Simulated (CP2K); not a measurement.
**GFN1-xTB run of BCNClF (SMILES N#CB(F)Cl)**

What is the vertical ionisation energy of BCNClF at GFN1-xTB? 

The calculation is run with CP2K 2026.2.

3 further runs of the same task are left out: 2 that didn't finish, 1 set aside as unsound or not needed.

## (1) The molecule

BCNClF: 5 atoms, total charge 0, spin state singlet. SMILES: `N#CB(F)Cl`. The coordinates come from a GFN2-xTB relaxation.

Bond lengths: N1–C2 1.146 Å, C2–B3 1.536 Å, B3–F4 1.319 Å, B3–Cl5 1.702 Å. Angles: N1–C2–B3 178.6°, C2–B3–F4 119.8°, C2–B3–Cl5 121.2°, F4–B3–Cl5 119.0°.

## (2) A single-point energy at GFN1-xTB

job.inp

```
&GLOBAL
    PROJECT job
    RUN_TYPE ENERGY
    PRINT_LEVEL MEDIUM
&END GLOBAL

&FORCE_EVAL
    METHOD QUICKSTEP
    &DFT
        &QS
            METHOD XTB
            EPS_DEFAULT 1.0E-10
            &XTB
                GFN_TYPE 1
                CHECK_ATOMIC_CHARGES F
            &END XTB
        &END QS
        &POISSON
            PERIODIC NONE
            POISSON_SOLVER ANALYTIC
        &END POISSON
        &SCF
            SCF_GUESS ATOMIC
            EPS_SCF 1.0E-06
            MAX_SCF 100
            ADDED_MOS 4
            &DIAGONALIZATION
                ALGORITHM STANDARD
            &END DIAGONALIZATION
            &MIXING
                METHOD BROYDEN_MIXING
                ALPHA 0.3
                NBUFFER 8
            &END MIXING
        &END SCF
        &PRINT
            &MOMENTS
                PERIODIC F
                REFERENCE COM
                MAX_MOMENT 1
            &END MOMENTS
            &MO ON
                ENERGIES T
                OCCUPATION_NUMBERS T
                NDIGITS 6
                &EACH
                    QS_SCF 0
                &END EACH
                ADD_LAST NUMERIC
            &END MO
            &HIRSHFELD OFF
            &END HIRSHFELD
        &END PRINT
    &END DFT
    &SUBSYS
        &CELL
            ABC 19.1 18.5 17.9
            PERIODIC NONE
        &END CELL
        &COORD
            N      1.651750    -0.801580     1.110010
            C      0.748180    -0.417220     0.519890
            B     -0.448300     0.131090    -0.272210
            F     -1.480710    -0.649570    -0.524190
            Cl    -0.470920     1.737270    -0.833500
        &END COORD
        &TOPOLOGY
            &CENTER_COORDINATES
            &END CENTER_COORDINATES
        &END TOPOLOGY
    &END SUBSYS
&END FORCE_EVAL
```

Started as:

```console
OMP_NUM_THREADS=1 cp2k.psmp -i job.inp -o job.out
```

Output:

```text
CP2K| version string:                                       CP2K version 2026.2
[...]
 GLOBAL| Method name                                                        CP2K
[...]
 GLOBAL| Run type                                                         ENERGY
[...]
                             - Atoms:                                          5
[...]
                             - Spherical basis functions:                     25
[...]
 Number of electrons:                                                         26
[...]
     1 NoMix/Diag. 0.30E+00    0.0     0.98993541       -15.9425777027 -1.59E+01
[...]
    21 Broy./Diag. 0.30E+00    0.0     0.00000074       -16.1422543230 -5.56E-06
  *** SCF run converged in    21 steps ***
[...]
 TB_DIPOLE| Moment [Debye]         -0.26785533       0.94306071      -0.46346081
 TB_DIPOLE| Derivative [a.u.]       0.00000000       0.00000000       0.00000000
[...]
 ENERGY| Total FORCE_EVAL ( QS ) energy [hartree]            -16.142254322979646
[...]
```

Wall time 0.59 s (1 thread of Arm Neoverse N1, shared host); peak memory 0.15 GiB.

## (3) The doublet cation, same level

qs.inp

```
&GLOBAL
  PROJECT qs
  RUN_TYPE ENERGY
  PRINT_LEVEL MEDIUM
&END GLOBAL
&FORCE_EVAL
  METHOD QS
  &DFT
    CHARGE 1
    MULTIPLICITY 2
    SPIN_POLARIZED T
    &QS
      METHOD XTB
      EPS_DEFAULT 1.0E-10
      &XTB
        GFN_TYPE 1
        CHECK_ATOMIC_CHARGES F
      &END XTB
    &END QS
    &POISSON
      PERIODIC NONE
      POISSON_SOLVER ANALYTIC
    &END POISSON
    # self-consistent field
    &SCF
      SCF_GUESS ATOMIC
      EPS_SCF 1.0E-06
      MAX_SCF 40
      &OT ON
        MINIMIZER CG
        PRECONDITIONER FULL_SINGLE_INVERSE
      &END OT
      &OUTER_SCF
        EPS_SCF 1.0E-06
        MAX_SCF 10
      &END OUTER_SCF
    &END SCF
    # extra output
    &PRINT
      &MOMENTS
        PERIODIC F
        REFERENCE COM
        MAX_MOMENT 1
      &END MOMENTS
      &MO_CUBES
        NLUMO 3
        NHOMO -1
        WRITE_CUBE F
      &END MO_CUBES
      &HIRSHFELD OFF
      &END HIRSHFELD
    &END PRINT
  &END DFT
  # structure
  &SUBSYS
    # box in angstrom
    &CELL
      ABC [angstrom] 19.1 18.5 17.9
      PERIODIC NONE
    &END CELL
    &COORD
      N      1.651750    -0.801580     1.110010
      C      0.748180    -0.417220     0.519890
      B     -0.448300     0.131090    -0.272210
      F     -1.480710    -0.649570    -0.524190
      Cl    -0.470920     1.737270    -0.833500
    &END COORD
    &TOPOLOGY
      &CENTER_COORDINATES
      &END CENTER_COORDINATES
    &END TOPOLOGY
  &END SUBSYS
&END FORCE_EVAL
```

Started as:

```console
OMP_NUM_THREADS=1 cp2k.psmp qs.inp > qs.out
```

Output:

```text
CP2K| version string:                                       CP2K version 2026.2
[...]
 GLOBAL| Method name                                                        CP2K
[...]
 GLOBAL| Run type                                                         ENERGY
[...]
                             - Atoms:                                          5
[...]
                             - Spherical basis functions:                     25
[...]
 Number of electrons:                                                         13
[...]
     1 OT CG       0.80E-01    0.0     0.09258669       -15.2712427234 -1.53E+01
[...]
    21 OT CG       0.16E+00    0.0     0.00000056       -15.5405862601 -5.38E-11
  *** SCF run converged in    21 steps ***
[...]
 TB_DIPOLE| Moment [Debye]          1.02028542       2.05075818      -0.19231841
 TB_DIPOLE| Derivative [a.u.]       0.00000000       0.00000000       0.00000000
[...]
 ENERGY| Total FORCE_EVAL ( QS ) energy [hartree]            -15.540586260085615
[...]
```

Wall time 1.2 s (1 thread of Arm Neoverse N1, shared host); peak memory 0.15 GiB.

## (4) Summary of results

Level: GFN1-xTB.

```
                                                 quantity         value
                             singlet BCNClF: total energy  -16.14225 Eh
singlet BCNClF: dipole moment (from atomic charges alone)        1.08 D
                              singlet BCNClF: HOMO energy     -13.19 eV
                              singlet BCNClF: LUMO energy      -8.75 eV
                            singlet BCNClF: HOMO–LUMO gap       4.44 eV
                        singlet BCNClF: dispersion energy  -3.89 kJ/mol
                             doublet cation: total energy  -15.54059 Eh
       doublet cation: HOMO energy (highest over α and β)     -19.68 eV
                        doublet cation: dispersion energy  -3.89 kJ/mol
       vertical ionisation energy (to the doublet cation)     16.372 eV
```

The vertical ionisation energy comes to 16.37 eV (1580 kJ/mol). xTB total energies overstate such differences by several eV unless an empirical shift is taken off; none is applied here. The dipole (singlet BCNClF) comes from point charges on the atoms alone, without atomic dipoles, so it is partial.
